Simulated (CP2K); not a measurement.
# BaF (SMILES [F][Ba]): PM6

What is the vertical doublet–quartet gap of BaF at PM6? 

The results are computed with CP2K 2026.2.

4 further runs of the same task are left out: 3 that didn't finish, 1 set aside as unsound or not needed.

### Step 1. The structure to begin with

BaF has 2 atoms, charge 0, and is taken as a doublet. SMILES: `[F][Ba]`. The shape is that of a PBE0-D4/def2-TZVP optimisation.

Bond lengths: F1–Ba2 2.149 Å.

### Step 2. The energy at PM6

Contents of molecule.pdb:

```
HETATM    1 F    MOL A   1       0.000   0.000  -0.084  1.00  0.00           F
HETATM    2 Ba   MOL A   1       0.000   0.000   2.065  1.00  0.00          BA
END
```

Contents of gas.inp:

```
&GLOBAL
 PROJECT_NAME gas
 RUN_TYPE ENERGY
 PRINT_LEVEL MEDIUM
&END GLOBAL
&FORCE_EVAL
 METHOD QS
 &DFT
  CHARGE 0
  MULTIPLICITY 2
  SPIN_POLARIZED T
  # Quickstep
  &QS
   METHOD PM6
   EPS_DEFAULT 1.0E-10
   &SE
    &COULOMB
     CUTOFF [angstrom] 50
     RC_RANGE [angstrom] 0
    &END COULOMB
    &EXCHANGE
     CUTOFF [angstrom] 50
     RC_RANGE [angstrom] 0
    &END EXCHANGE
   &END SE
  &END QS
  # cluster boundary conditions
  &POISSON
   PERIODIC NONE
   POISSON_SOLVER ANALYTIC
  &END POISSON
  # self-consistent field
  &SCF
   SCF_GUESS ATOMIC
   EPS_SCF 1.0E-06
   MAX_SCF 40
   &OT ON
    MINIMIZER CG
    PRECONDITIONER FULL_ALL
   &END OT
   &OUTER_SCF
    EPS_SCF 1.0E-06
    MAX_SCF 8
   &END OUTER_SCF
  &END SCF
  &PRINT
   &MOMENTS
    PERIODIC F
    REFERENCE COM
    MAX_MOMENT 1
   &END MOMENTS
   &MO_CUBES
    NLUMO 5
    NHOMO -1
    WRITE_CUBE F
   &END MO_CUBES
   &HIRSHFELD OFF
   &END HIRSHFELD
  &END PRINT
 &END DFT
 &SUBSYS
  # vacuum box
  &CELL
   ABC [angstrom] 12 12 14.1
   PERIODIC NONE
  &END CELL
  &TOPOLOGY
   COORD_FILE_NAME molecule.pdb
   COORD_FILE_FORMAT PDB
   CONN_FILE_FORMAT OFF
   &CENTER_COORDINATES
   &END CENTER_COORDINATES
  &END TOPOLOGY
 &END SUBSYS
&END FORCE_EVAL
```

Run with:

```
$ OMP_NUM_THREADS=1 cp2k.psmp -i gas.inp > gas.out 2>&1
```

Standard output:

```text
CP2K| version string:                                       CP2K version 2026.2
[...]
 GLOBAL| Method name                                                        CP2K
[...]
 GLOBAL| Run type                                                         ENERGY
[...]
                             - Atoms:                                          2
[...]
                             - Spherical basis functions:                      8
[...]
 Number of electrons:                                                          5
[...]
     1 OT CG       0.15E+00    0.0     0.18174756       -17.4127023936 -1.74E+01
[...]
    12 OT CG       0.69E+00    0.0     0.00000087       -17.9366731438 -2.00E-10
  *** SCF run converged in    12 steps ***
  Core-core repulsion energy [eV]:                             60.99820628295819
  Core Hamiltonian energy [eV]:                              -866.83071486717847
  Two-electron integral energy [eV]:                          635.50162111701070
  Electronic energy [eV]:                                    -549.07990430867312
  Total energy [eV]:                                         -488.08169802571490
  Atomic reference energy [eV]:                               485.83285314833688
  Heat of formation [kcal/mol]:                               -51.85959897012311
[...]
 SE_DIPOLE| Moment [Debye]         -0.00006078       0.00003036      -2.23082248
 SE_DIPOLE| Derivative [a.u.]       0.00000000       0.00000000       0.00000000
 *** WARNING in qs_scf_post_se.F:140 :: Printing of MO cube files not ***
 *** implemented for Semi-Empirical method.                           ***
 ENERGY| Total FORCE_EVAL ( QS ) energy [hartree]            -17.936673143806935
[...]
```

Run time: 0.38 s. Hardware: 1 thread of Arm Neoverse V2, shared host.

### Step 3. The quartet

molecule.pdb is that of step 2.

Contents of calc.inp:

```
&GLOBAL
  PROJECT_NAME calc
  RUN_TYPE ENERGY
  PRINT_LEVEL MEDIUM
&END

&FORCE_EVAL
  METHOD QUICKSTEP
  &DFT
    MULTIPLICITY 4
    UKS T
    &QS
      METHOD PM6
      EPS_DEFAULT 1.0E-10
      &SE
        &COULOMB
          CUTOFF [angstrom] 50
          RC_RANGE [angstrom] 0
        &END
        &EXCHANGE
          CUTOFF [angstrom] 50
          RC_RANGE [angstrom] 0
        &END
      &END
    &END
    &POISSON
      PERIODIC NONE
      POISSON_SOLVER ANALYTIC
    &END
    &SCF
      SCF_GUESS ATOMIC
      EPS_SCF 1.0E-06
      MAX_SCF 40
      &OT
        MINIMIZER CG
        PRECONDITIONER FULL_ALL
      &END
      &OUTER_SCF
        EPS_SCF 1.0E-06
        MAX_SCF 8
      &END
    &END
    &PRINT
      &MOMENTS
        PERIODIC F
        REFERENCE COM
        MAX_MOMENT 1
      &END
      &MO_CUBES
        NLUMO 5
        NHOMO -1
        WRITE_CUBE F
      &END
      &HIRSHFELD OFF
      &END
    &END
  &END
  &SUBSYS
    &CELL
      ABC 12 12 14.1
      PERIODIC NONE
    &END
    &TOPOLOGY
      COORD_FILE_NAME molecule.pdb
      COORD_FILE_FORMAT PDB
      CONN_FILE_FORMAT OFF
      &CENTER_COORDINATES
      &END
    &END
  &END
&END
```

Run with:

```
$ OMP_NUM_THREADS=1 cp2k.psmp -i calc.inp -o calc.out
```

Standard output:

```text
CP2K| version string:                                       CP2K version 2026.2
[...]
 GLOBAL| Method name                                                        CP2K
[...]
 GLOBAL| Run type                                                         ENERGY
[...]
                             - Atoms:                                          2
[...]
                             - Spherical basis functions:                      8
[...]
 Number of electrons:                                                          6
[...]
     1 OT CG       0.15E+00    0.0     0.17750618       -17.1801063192 -1.72E+01
[...]
    23 OT CG       0.10E+01    0.0     0.00000051       -17.7574865932 -8.90E-11
  *** SCF run converged in    23 steps ***
  Core-core repulsion energy [eV]:                             60.99820628295819
  Core Hamiltonian energy [eV]:                              -787.86166831180026
  Two-electron integral energy [eV]:                          487.31535602528845
  Electronic energy [eV]:                                    -544.20399029915598
  Total energy [eV]:                                         -483.20578401619781
  Atomic reference energy [eV]:                               485.83285314833688
  Heat of formation [kcal/mol]:                                60.58165817927242
[...]
 SE_DIPOLE| Moment [Debye]         -0.00022798       0.00034572       0.37987062
 SE_DIPOLE| Derivative [a.u.]       0.00000000       0.00000000       0.00000000
 *** WARNING in qs_scf_post_se.F:140 :: Printing of MO cube files not ***
 *** implemented for Semi-Empirical method.                           ***
 ENERGY| Total FORCE_EVAL ( QS ) energy [hartree]            -17.757486593236031
[...]
```

Wall time 1.1 s (1 thread of Arm Neoverse V2, shared host).

### Step 4. Summary of results

At PM6:

| quantity | value |
| --- | --- |
| doublet: total energy | -17.93667 Eh |
| doublet: dipole moment | 2.23 D |
| doublet: heat of formation | -51.9 kcal/mol |
| quartet: total energy | -17.75749 Eh |
| quartet: dipole moment | 0.38 D |
| quartet: heat of formation | 60.6 kcal/mol |
| vertical energy of the quartet above the doublet | 4.876 eV |

What this shows: At this shape the quartet lies 4.88 eV (112 kcal/mol) above the doublet.
